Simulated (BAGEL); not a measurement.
**CH3KS (SMILES C[S][K]) at B3LYP/6-31G(d) (density fitting with qzvpp-jkfit, spherical functions)**

Aim: the energy change on altering one bond length of CH3KS at B3LYP/6-31G* (density fitting with qzvpp-jkfit, spherical functions), from 2 runs. 

The results are computed with BAGEL 1.2.2.

**1. The structure to begin with**

CH3KS: 6 atoms, total charge 0, spin state singlet. As SMILES, `C[S][K]`. The shape is that of a PBE0-D4/def2-TZVP optimisation.

Bond lengths: C1–S2 1.819 Å, S2–K3 2.809 Å, C1–H4 1.092 Å, C1–H5 1.093 Å, C1–H6 1.093 Å. Angles: C1–S2–K3 117.1°, S2–C1–H4 109.5°, S2–C1–H5 111.9°, S2–C1–H6 111.9°, H4–C1–H5 107.6°, H4–C1–H6 107.6°, H5–C1–H6 108.3°.

**2. The energy at B3LYP/6-31G(d) (density fitting with qzvpp-jkfit, spherical functions)**

File input.json:

```json
{ "bagel": [

{
  "title": "molecule",
  "basis": "6-31gs.json",
  "df_basis": "qzvpp-jkfit",
  "angstrom": "true",
  "geometry": [
    { "atom": "C", "xyz": [      -0.468800,       0.429300,      -0.376400 ] },
    { "atom": "S", "xyz": [      -0.102100,      -1.249500,       0.219700 ] },
    { "atom": "K", "xyz": [       2.293000,      -1.605900,       1.643000 ] },
    { "atom": "H", "xyz": [      -1.422100,       0.425800,      -0.910000 ] },
    { "atom": "H", "xyz": [       0.295500,       0.792000,      -1.068500 ] },
    { "atom": "H", "xyz": [      -0.553400,       1.144300,       0.445900 ] }
  ]
},

{ "title": "ks", "xc_func": "b3lyp" },

{ "title": "print", "file": "orbitals.molden", "orbitals": "true" }

]}
```

The basis set 6-31G* is read from a file made from the Basis Set Exchange's data (not shown).

The run is started by

```bash
BAGEL_NUM_THREADS=1 BAGEL input.json > input.out
```

What it wrote:

```text
* using 1 threads per process

  ===============================================================
  ===============================================================

  *** Geometry ***

  { "atom" : "C", "xyz" : [     -0.885904,      0.811259,     -0.711293 ] },
  { "atom" : "S", "xyz" : [     -0.192941,     -2.361213,      0.415173 ] },
  { "atom" : "K", "xyz" : [      4.333142,     -3.034711,      3.104820 ] },
  { "atom" : "H", "xyz" : [     -2.687380,      0.804645,     -1.719651 ] },
  { "atom" : "H", "xyz" : [      0.558414,      1.496663,     -2.019172 ] },
  { "atom" : "H", "xyz" : [     -1.045774,      2.162414,      0.842629 ] },

  Number of auxiliary basis functions:      417

  Since a DF basis is specified, we compute 2- and 3-index integrals:
    o Being stored without compression. Storage requirement is 0.016 GB

  Number of basis functions:       70
  Number of electrons      :       44

    * METHOD: MOLECULE                             0.18

  *** Kohn-Sham DFT ***

    * Removing 9878 points whose weight is below 1.00e-10
    * Grid points: 79558

  === Nuclear Repulsion ===
   127.2997799427

       - DIIS with orbital gradients will be used.

  === KS iteration (b3lyp / 6-31gs.json) ===
      0       -988.64867568          0.07816566           0.22
      1       -974.96170629          0.16139305           0.21
      2       -978.45113736          0.11973947           0.21
      3       -996.93532239          0.12980655           0.21
      4      -1031.69895682          0.08018811           0.21
      5      -1037.80367267          0.01769408           0.21
      6      -1038.01358639          0.00567096           0.21
      7      -1038.02587025          0.00233664           0.21
      8      -1038.02806204          0.00104143           0.21
      9      -1038.02863916          0.00045933           0.21
     10      -1038.02880492          0.00003028           0.21
     11      -1038.02880597          0.00001075           0.21
     12      -1038.02880605          0.00000518           0.21
     13      -1038.02880607          0.00000076           0.21
     14      -1038.02880607          0.00000062           0.21
     15      -1038.02880607          0.00000010           0.21
     16      -1038.02880607          0.00000003           0.21
     17      -1038.02880607          0.00000000           0.21
    * SCF iteration converged.

    * Permanent dipole moment:
           (   -3.140600,     0.175208,    -1.798273) a.u.

    * METHOD: KS                                   4.13

    * METHOD: PRINT                                0.01

  ===============================================================
```

It took 4.5 s on 1 thread of Arm Neoverse V1, shared host; peak memory 0.29 GiB.

**3. The distorted shape, same level**

File input.json:

```json
{ "bagel": [

{
  "title": "molecule",
  "basis": "6-31gs.json",
  "df_basis": "qzvpp-jkfit",
  "angstrom": true,
  "geometry": [
    { "atom": "C", "xyz": [   -1.385988,   -0.005953,    0.454146 ] },
    { "atom": "S", "xyz": [   -1.019288,   -1.684753,    1.050246 ] },
    { "atom": "K", "xyz": [    1.375812,   -2.041153,    2.473546 ] },
    { "atom": "H", "xyz": [   -2.339288,   -0.009453,   -0.079454 ] },
    { "atom": "H", "xyz": [    0.295500,    0.792000,   -1.068500 ] },
    { "atom": "H", "xyz": [   -1.470588,    0.709047,    1.276446 ] }
  ]
},
{
  "title": "ks",
  "xc_func": "b3lyp"
},
{
  "title": "print",
  "file": "orbitals.molden",
  "orbitals": true
}

]}
```

The basis set 6-31G* is read from a file made from the Basis Set Exchange's data (not shown).

The run is started by

```bash
BAGEL_NUM_THREADS=1 BAGEL input.json > input.out
```

What it wrote:

```text
* using 1 threads per process

  ===============================================================
  ===============================================================

  *** Geometry ***

  { "atom" : "C", "xyz" : [     -2.619138,     -0.011250,      0.858212 ] },
  { "atom" : "S", "xyz" : [     -1.926175,     -3.183722,      1.984677 ] },
  { "atom" : "K", "xyz" : [      2.599908,     -3.857220,      4.674324 ] },
  { "atom" : "H", "xyz" : [     -4.420614,     -0.017864,     -0.150146 ] },
  { "atom" : "H", "xyz" : [      0.558414,      1.496663,     -2.019172 ] },
  { "atom" : "H", "xyz" : [     -2.779009,      1.339905,      2.412133 ] },

  Number of auxiliary basis functions:      417

  Since a DF basis is specified, we compute 2- and 3-index integrals:
    o Being stored without compression. Storage requirement is 0.016 GB

  Number of basis functions:       70
  Number of electrons      :       44

    * METHOD: MOLECULE                             0.18

  *** Kohn-Sham DFT ***

    * Removing 8946 points whose weight is below 1.00e-10
    * Grid points: 80490

  === Nuclear Repulsion ===
   124.1501959264

       - DIIS with orbital gradients will be used.

  === KS iteration (b3lyp / 6-31gs.json) ===
      0       -989.91300462          0.07769225           0.22
      1       -978.08736344          0.17922636           0.21
      2       -976.72221615          0.10791926           0.21
      3       -995.56518095          0.12261419           0.21
      4      -1024.10675698          0.05547443           0.21
      5      -1002.95563365          0.15454654           0.21
      6      -1003.92882449          0.15782998           0.21
      7      -1006.12759787          0.16975775           0.21
      8       -990.01948260          0.15440776           0.21
      9      -1000.05842892          0.14386678           0.21
     10       -983.85897203          0.16298051           0.21
     11      -1009.78965462          0.06044400           0.21
     12       -980.48130112          0.10153444           0.21
     13       -993.90578948          0.20216655           0.21
     14       -993.53712491          0.19985764           0.21
     15       -997.37259382          0.20027339           0.21
     16       -997.60837998          0.19531074           0.21
     17       -984.51518991          0.16641214           0.21
     18      -1022.88976612          0.07500625           0.21
     19       -994.78302874          0.15769392           0.21
     20       -999.70419970          0.14572336           0.21
     21      -1000.22266628          0.14478789           0.21
     22      -1000.00061294          0.14276289           0.21
     23      -1033.27367045          0.08660080           0.22
     24      -1012.14697349          0.06705115           0.22
     25       -995.36584386          0.19012294           0.22
     26       -993.09797653          0.17083809           0.22
     27       -991.31977475          0.16437466           0.22
     28       -991.83122387          0.17160824           0.21
     29       -999.61147859          0.13578334           0.21
     30       -990.66654782          0.14304540           0.21
     31      -1021.62213616          0.08866111           0.21
     32      -1001.52350203          0.15095088           0.21
     33      -1003.01031627          0.15411501           0.21
     34      -1002.77363739          0.15338907           0.21
     35       -999.40537113          0.15343985           0.21
     36      -1029.72130262          0.09417172           0.21
     37      -1010.45058218          0.09040986           0.21
     38      -1005.68909191          0.17391861           0.21
     39      -1003.83169290          0.17752186           0.21
     40      -1003.42077865          0.18077817           0.21
     41       -993.62153349          0.17055654           0.21
     42       -999.70545626          0.11662740           0.21
     43       -991.93208598          0.13186704           0.21
     44      -1020.96043655          0.07923630           0.21
     45      -1000.58194374          0.15136456           0.21
     46      -1000.55511506          0.15025826           0.21
     47      -1000.61339497          0.14980763           0.21
     48       -997.20259209          0.14134426           0.21
     49      -1034.61497736          0.06631446           0.21
     50      -1015.56287633          0.10496420           0.21
     51      -1037.25842438          0.03662606           0.21
     52      -1037.61325860          0.02037146           0.21
     53      -1037.80845447          0.00817540           0.21
     54      -1037.83756007          0.00729011           0.21
     55      -1037.87970564          0.00140458           0.21
     56      -1037.88066714          0.00068195           0.21
     57      -1037.88102858          0.00018425           0.21
     58      -1037.88104992          0.00005193           0.21
     59      -1037.88105161          0.00002509           0.21
     60      -1037.88105195          0.00000357           0.21
     61      -1037.88105196          0.00000094           0.21
     62      -1037.88105196          0.00000025           0.21
     63      -1037.88105196          0.00000029           0.21
     64      -1037.88105196          0.00000006           0.21
     65      -1037.88105196          0.00000004           0.21
     66      -1037.88105196          0.00000001           0.21
     67      -1037.88105196          0.00000000           0.21
    * SCF iteration converged.

    * Permanent dipole moment:
           (   -2.606473,     1.382787,    -3.031467) a.u.

    * METHOD: KS                                  14.68

    * METHOD: PRINT                                0.01

  ===============================================================
```

Wall time 15 s (1 thread of Arm Neoverse V1, shared host); peak memory 0.3 GiB.

**4. Summary of results**

At B3LYP/6-31G* (density fitting with qzvpp-jkfit, spherical functions):

| quantity | value |
| --- | --- |
| first shape: total energy | -1038.02881 Eh |
| first shape: dipole moment | 9.21 D |
| first shape: HOMO energy | -4.02 eV |
| first shape: LUMO energy | -1.63 eV |
| first shape: HOMO–LUMO gap | 2.39 eV |
| distorted shape: total energy | -1037.88105 Eh |
| distorted shape: dipole moment | 10.75 D |
| distorted shape: HOMO energy | -4.25 eV |
| distorted shape: LUMO energy | -1.83 eV |
| distorted shape: HOMO–LUMO gap | 2.41 eV |
| energy change with the C1–H5 bond stretched from 1.093 to 2.405 Å | 4.021 eV |

One bond (distorted shape) is far stretched, which a spin-restricted single reference describes badly; a broken-symmetry solution may lie lower. With the C1–H5 bond stretched from 1.093 to 2.405 Å the energy rises by 4.02 eV (388 kJ/mol). The first shape isn't relaxed at this level, so the change isn't measured from a minimum. A restricted reference can't describe the breaking bond well at this length.
